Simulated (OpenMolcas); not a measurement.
# C2H2Se (selenoketene): CPF/3-21G

What is the energy difference between two shapes of C2H2Se (selenoketene) at CPF/3-21G? 

Program for the calculation: OpenMolcas 26.06.

7 further runs of the same task are left out: 2 that didn't finish, 5 set aside as unsound or not needed.

## 1. Starting point

C2H2Se has 5 atoms, charge 0, and is taken as a singlet. As SMILES, `C=C=[Se]`. Geometry: a GFN2-xTB relaxation, a rough one for these elements and not checked as a minimum.

Bond lengths: C1–C2 1.294 Å, C2–Se3 1.688 Å, C1–H4 1.077 Å, C1–H5 1.078 Å. Angles: C1–C2–Se3 179.9°, C2–C1–H4 121.9°, C2–C1–H5 121.7°, H4–C1–H5 116.3°.

## 2. The energy at CPF/3-21G

coord.xyz reads:

```xyz
5

C      0.438510    -0.419120    -0.162950
C     -0.464620     0.445810     0.171390
Se    -1.642020     1.573210     0.611440
H      1.307760    -0.142890    -0.736560
H      0.360360    -1.457000     0.116680
```

run.inp reads:

```
>>> EXPORT MOLCAS_PRINT=2
&GATEWAY
Coord=coord.xyz
Basis=3-21G
Group=NoSym
&SEWARD
&SCF
PrOrbitals=1 1
&MOTRA
Frozen=11
&GUGA
Electrons=26
Spin=1
Inactive=13
Active=0
CIAll=1
&CPF
CPF
```

Run with:

```sh
$ export MOLCAS_MEM=1860
$ pymolcas run.inp > run.log
```

Log:

```text
--- Start Module: gateway ---

                                              &GATEWAY

                       available to each process: 1.9 GB of memory, 1 thread

++    Symmetry information:
      ---------------------

                    Character Table for C1

                             E
                    a        1  x, y, xy, Rz, z, xz, Ry, yz, Rx, I
--

++    Basis set information:
      ----------------------

      Basis set label: C.3-21G.........

      Electronic valence basis set:
      ------------------
      Associated Effective Charge   6.000000 au
      Associated Actual Charge      6.000000 au
      Nuclear Model: Point charge

      Shell  nPrim  nBasis  Cartesian Spherical Contaminant
         s       6       3        X
         p       3       2        X

      Basis set label: SE.3-21G.........

      Electronic valence basis set:
      ------------------
      Associated Effective Charge  34.000000 au
      Associated Actual Charge     34.000000 au
      Nuclear Model: Point charge

      Shell  nPrim  nBasis  Cartesian Spherical Contaminant
         s      12       5        X
         p       9       4        X
         d       3       1        X

      Basis set label: H.3-21G.........

      Electronic valence basis set:
      ------------------
      Associated Effective Charge   1.000000 au
      Associated Actual Charge      1.000000 au
      Nuclear Model: Point charge

      Shell  nPrim  nBasis  Cartesian Spherical Contaminant
         s       3       2        X
--

++    Molecular structure info:
      -------------------------

                    ************************************************
                    **** Cartesian Coordinates / bohr, angstrom ****
                    ************************************************

     Center  Label                x              y              z                     x              y              z
        1      C1               0.828664      -0.792022      -0.307931              0.438510      -0.419120      -0.162950
        2      C2              -0.878005       0.842459       0.323880             -0.464620       0.445810       0.171390
        3      SE3             -3.102968       2.972936       1.155454             -1.642020       1.573210       0.611440
        4      H4               2.471308      -0.270023      -1.391897              1.307760      -0.142890      -0.736560
        5      H5               0.680982      -2.753331       0.220493              0.360360      -1.457000       0.116680

                    ***************************************
                    *    InterNuclear Distances / bohr    *
                    ***************************************

               1 C1            2 C2            3 SE3           4 H4            5 H5
    1 C1       0.000000
    2 C2       2.446105        0.000000
    3 SE3      5.636855        3.190754        0.000000
    4 H4       2.036110        3.924207        6.933854        0.000000
    5 H5       2.036609        3.920565        6.926945        3.460042        0.000000

                    *******************************************
                    *    InterNuclear Distances / angstrom    *
                    *******************************************

               1 C1            2 C2            3 SE3           4 H4            5 H5
    1 C1       0.000000
    2 C2       1.294423        0.000000
    3 SE3      2.982895        1.688474        0.000000
    4 H4       1.077463        2.076601        3.669238        0.000000
    5 H5       1.077727        2.074674        3.665581        1.830975        0.000000

                    **************************************
                    *    Valence Bond Angles / degree    *
                    **************************************
                          Atom centers                 Phi
                      2 C2       1 C1       4 H4       121.94
                      2 C2       1 C1       5 H5       121.73
                      4 H4       1 C1       5 H5       116.33
--

            Nuclear Potential Energy            133.89549179 au

--- Stop Module: gateway /rc=_RC_ALL_IS_WELL_ ---

--- Start Module: seward ---

                                              &SEWARD

                       available to each process: 1.9 GB of memory, 1 thread

               SEWARD will generate:
                  Multipole Moment integrals up to order  2
                  Kinetic Energy integrals
                  Nuclear Attraction integrals (point charge)
                  One-Electron Hamiltonian integrals
                  Velocity integrals
                  Orbital angular momentum around ( -2.3165   2.2198   0.8624 )
                  Velocity quadrupole around ( -2.3165   2.2198   0.8624 )
                  Two-Electron Repulsion integrals

                   Integrals are discarded if absolute value <: 1.00E-14
                   Integral cutoff threshold is set to       <: 1.00E-16

            Nuclear Potential Energy            133.89549179 au

      Basis set specifications :
      Symmetry species         a
      Basis functions           45

--- Stop Module: seward /rc=_RC_ALL_IS_WELL_ ---

--- Start Module: scf ---

                                                &SCF

                       available to each process: 1.9 GB of memory, 1 thread

++    Input section:
      --------------

      Header of the integral files:

[... 10 lines left out ...]
      Nuclear repulsion energy =  133.89549179
[... 40 lines left out ...]
++ Convergence information
                                   SCF        iterations: Energy and convergence statistics
[... 19 lines left out ...]
       Convergence after  12 Iterations
[... 3 lines left out ...]
 *                                             SCF/KS-DFT Program, Final results                                             *
 *                                                       Final Results                                                       *
[... 59 lines left out ...]
      Dipole Moment (debye):
[... 19 lines left out ...]
      *** WARNING: Default frozen orbitals is overwritten by user input.
[... 17 lines left out ...]
      Nuclear repulsion energy =  133.89549179
[... 103 lines left out ...]
      Nuclear repulsion energy =  133.89549179
[... 80 lines left out ...]
  ITER      TOTAL ENERGY          CORR ENERGY           DECREASE
[... 6 lines left out ...]
     CALCULATION CONVERGED

     FINAL CPF ENERGY        -2465.15753866
     FINAL CORRELATION ENERGY   -0.25738261  REFERENCE ENERGY   -2464.90015605
     SUM OF SQUARED CPX(BAR)    0.1756

     FIRST ORDER RELATIVISTIC CORRECTIONS
     MASS-VELOCITY               0.00000000
     1-EL DARWIN CONTACT         0.00000000
     TOTAL REL. CORRECTION       0.00000000
     TOTAL REL. ENERGY       -2465.15753866

      PRINTOUT OF CI-COEFFICIENTS LARGER THAN      0.05

      WAVE FUNCTION NOT NORMALIZED

      CONFIGURATION      1   COEFFICIENT  1.000000   REFERENCE

      ORBITALS       0  0  1  2  3  4  5  6  7  8  9 10 11 12 13
      OCCUPATION     0  0  2  2  2  2  2  2  2  2  2  2  2  2  2
      SPIN-COUPLING  0  0  3  3  3  3  3  3  3  3  3  3  3  3  3
      SYMMETRY       0  0  1  1  1  1  1  1  1  1  1  1  1  1  1

      CONFIGURATION    233   COEFFICIENT  0.088078   DOUBLET

      ORBITALS       0 14  1  2  3  4  5  6  7  8  9 10 11 12 13
      OCCUPATION     0  1  2  2  2  2  2  2  2  2  2  2  2  1  2
      SPIN-COUPLING  0  1  3  3  3  3  3  3  3  3  3  3  3  2  3
      SYMMETRY       0  1  1  1  1  1  1  1  1  1  1  1  1  1  1

      CONFIGURATION  17141   COEFFICIENT -0.057908   TRIPLET

      ORBITALS      14 16  1  2  3  4  5  6  7  8  9 10 11 12 13
      OCCUPATION     1  1  2  2  2  2  2  2  2  2  2  1  2  1  2
      SPIN-COUPLING  1  2  3  3  3  3  3  3  3  3  3  2  3  2  3
      SYMMETRY       1  1  1  1  1  1  1  1  1  1  1  1  1  1  1

      CONFIGURATION  18063   COEFFICIENT -0.062862   TRIPLET

      ORBITALS      14 15  1  2  3  4  5  6  7  8  9 10 11 12 13
      OCCUPATION     1  1  2  2  2  2  2  2  2  2  2  2  2  1  1
      SPIN-COUPLING  1  2  3  3  3  3  3  3  3  3  3  3  3  2  2
      SYMMETRY       1  1  1  1  1  1  1  1  1  1  1  1  1  1  1

      CONFIGURATION  37930   COEFFICIENT -0.062689   SINGLET

      ORBITALS       0 15  1  2  3  4  5  6  7  8  9 10 11 12 13
      OCCUPATION     0  2  2  2  2  2  2  2  2  2  2  2  0  2  2
      SPIN-COUPLING  0  3  3  3  3  3  3  3  3  3  3  3  0  3  3
      SYMMETRY       0  1  1  1  1  1  1  1  1  1  1  1  1  1  1

      CONFIGURATION  38160   COEFFICIENT  0.059043   SINGLET

      ORBITALS      14 15  1  2  3  4  5  6  7  8  9 10 11 12 13
      OCCUPATION     1  1  2  2  2  2  2  2  2  2  2  2  1  1  2
      SPIN-COUPLING  1  2  3  3  3  3  3  3  3  3  3  3  1  2  3
      SYMMETRY       1  1  1  1  1  1  1  1  1  1  1  1  1  1  1

      CONFIGURATION  38392   COEFFICIENT  0.064742   SINGLET

      ORBITALS       0 15  1  2  3  4  5  6  7  8  9 10 11 12 13
      OCCUPATION     0  2  2  2  2  2  2  2  2  2  2  2  1  2  1
      SPIN-COUPLING  0  3  3  3  3  3  3  3  3  3  3  3  1  3  2
      SYMMETRY       0  1  1  1  1  1  1  1  1  1  1  1  1  1  1

      CONFIGURATION  38621   COEFFICIENT -0.110913   SINGLET

      ORBITALS       0 14  1  2  3  4  5  6  7  8  9 10 11 12 13
      OCCUPATION     0  2  2  2  2  2  2  2  2  2  2  2  2  0  2
      SPIN-COUPLING  0  3  3  3  3  3  3  3  3  3  3  3  3  0  3
      SYMMETRY       0  1  1  1  1  1  1  1  1  1  1  1  1  1  1

      CONFIGURATION  39085   COEFFICIENT -0.065300   SINGLET

      ORBITALS       0 34  1  2  3  4  5  6  7  8  9 10 11 12 13
      OCCUPATION     0  2  2  2  2  2  2  2  2  2  2  2  2  1  1
      SPIN-COUPLING  0  3  3  3  3  3  3  3  3  3  3  3  3  1  2
      SYMMETRY       0  1  1  1  1  1  1  1  1  1  1  1  1  1  1

++    Molecular orbitals:
      -------------------

      Title:  CPF natural orbitals

      Molecular orbitals for symmetry species 1: a

          Orbital            1         2         3         4         5         6         7         8         9        10
          Occ. No.          2.0000    2.0000    2.0000    2.0000    2.0000    2.0000    2.0000    2.0000    2.0000    2.0000

        1 C1     1s         0.0000   -0.0000    0.0002   -0.0000    0.0000    0.0021    0.9868    0.0001    0.0000    0.0000
[... 43 lines of this table left out ...]
       45 H5     *s        -0.0000    0.0000   -0.0002   -0.0002   -0.0000    0.0024    0.0122   -0.0001   -0.0001    0.0001

          Orbital           11        12        13        14        15        16        17        18        19        20
          Occ. No.          2.0000    1.9999    1.9999    1.9999    1.9999    1.9998    1.9891    1.9807    1.9768    1.9699

        1 C1     1s        -0.0000    0.0001   -0.0000   -0.0000    0.0000    0.0014   -0.0117   -0.1998    0.0002   -0.0447
[... 43 lines of this table left out ...]
       45 H5     *s         0.0000   -0.0002   -0.0000    0.0000    0.0172   -0.0037   -0.0045    0.0294   -0.0001    0.1232

          Orbital           21        22        23        24        25        26        27        28        29        30
          Occ. No.          1.9691    1.9640    1.9179    1.9097    0.0935    0.0876    0.0353    0.0215    0.0190    0.0166

        1 C1     1s         0.0008   -0.0343   -0.0002   -0.0000   -0.0000   -0.0001    0.0649    0.1875   -0.0004   -0.0516
[... 43 lines of this table left out ...]
       45 H5     *s        -0.1783   -0.0335    0.0000    0.0571   -0.0614   -0.0002    0.0213    0.4960    0.6040    0.2425

          Orbital           31        32        33        34        35        36        37        38        39        40
          Occ. No.          0.0069    0.0065    0.0063    0.0051    0.0048    0.0040    0.0038    0.0029    0.0028    0.0020

        1 C1     1s        -0.0000    0.0020   -0.0000    0.0027    0.0001    0.0013   -0.0001   -0.0001   -0.0082    0.0002
[... 43 lines of this table left out ...]
       45 H5     *s         0.0000    0.0182    0.0001    0.1431    0.1033   -0.1131    0.1810    0.0013    0.2164    0.4276

          Orbital           41        42        43        44
          Occ. No.          0.0020    0.0010    0.0010    0.0007

        1 C1     1s         0.0039    0.0015   -0.0442    0.0621
[... 43 lines of this table left out ...]
       45 H5     *s         0.0746    1.9691    1.2368    1.2171
--

++    Molecular charges:
      ------------------

      Mulliken charges per centre and basis function type
      ---------------------------------------------------

                C1      C2      SE3     H4      H5
      1s       1.9869  1.9879  2.0003  0.4628  0.4627
      2s       0.4000  0.4389  2.0049  0.0000  0.0000
      2px      0.5724  0.5506  1.9974  0.0000  0.0000
[... 22 lines of this table left out ...]
      N-E     -0.5258 -0.3762  0.4579  0.2221  0.2220

      Total electronic charge=   48.000000

      Total            charge=    0.000000
--

++    Molecular properties:
      ---------------------

      Dipole Moment (debye):
      Origin of the operator (angstrom)=   -1.2258    1.1747    0.4563
                   X=  3.8115E-01               Y= -3.6711E-01               Z= -1.4080E-01           Total=  5.4760E-01
      Quadrupole Moment (debye*angstrom):
      Origin of the operator (angstrom)=   -1.2258    1.1747    0.4563
                  XX= -2.8608E+01              XY= -1.6191E+00              XZ= -2.2826E+00              YY= -2.7801E+01
                  YZ= -2.4075E-01              ZZ= -3.1708E+01
      In traceless form (debye*angstrom)
                  XX=  1.1466E+00              XY= -2.4287E+00              XZ= -3.4239E+00              YY=  2.3571E+00
                  YZ= -3.6112E-01              ZZ= -3.5037E+00
--

--- Stop Module: cpf /rc=_RC_ALL_IS_WELL_ ---

.##################.
.# Happy landing! #.
.##################.

    Timing: Wall=2.77 User=2.25 System=0.51
```

Run time: 3 s. Hardware: 1 thread of Arm Neoverse V1, shared host; peak memory 0.38 GiB.

(Continued in part 2 of 2.)
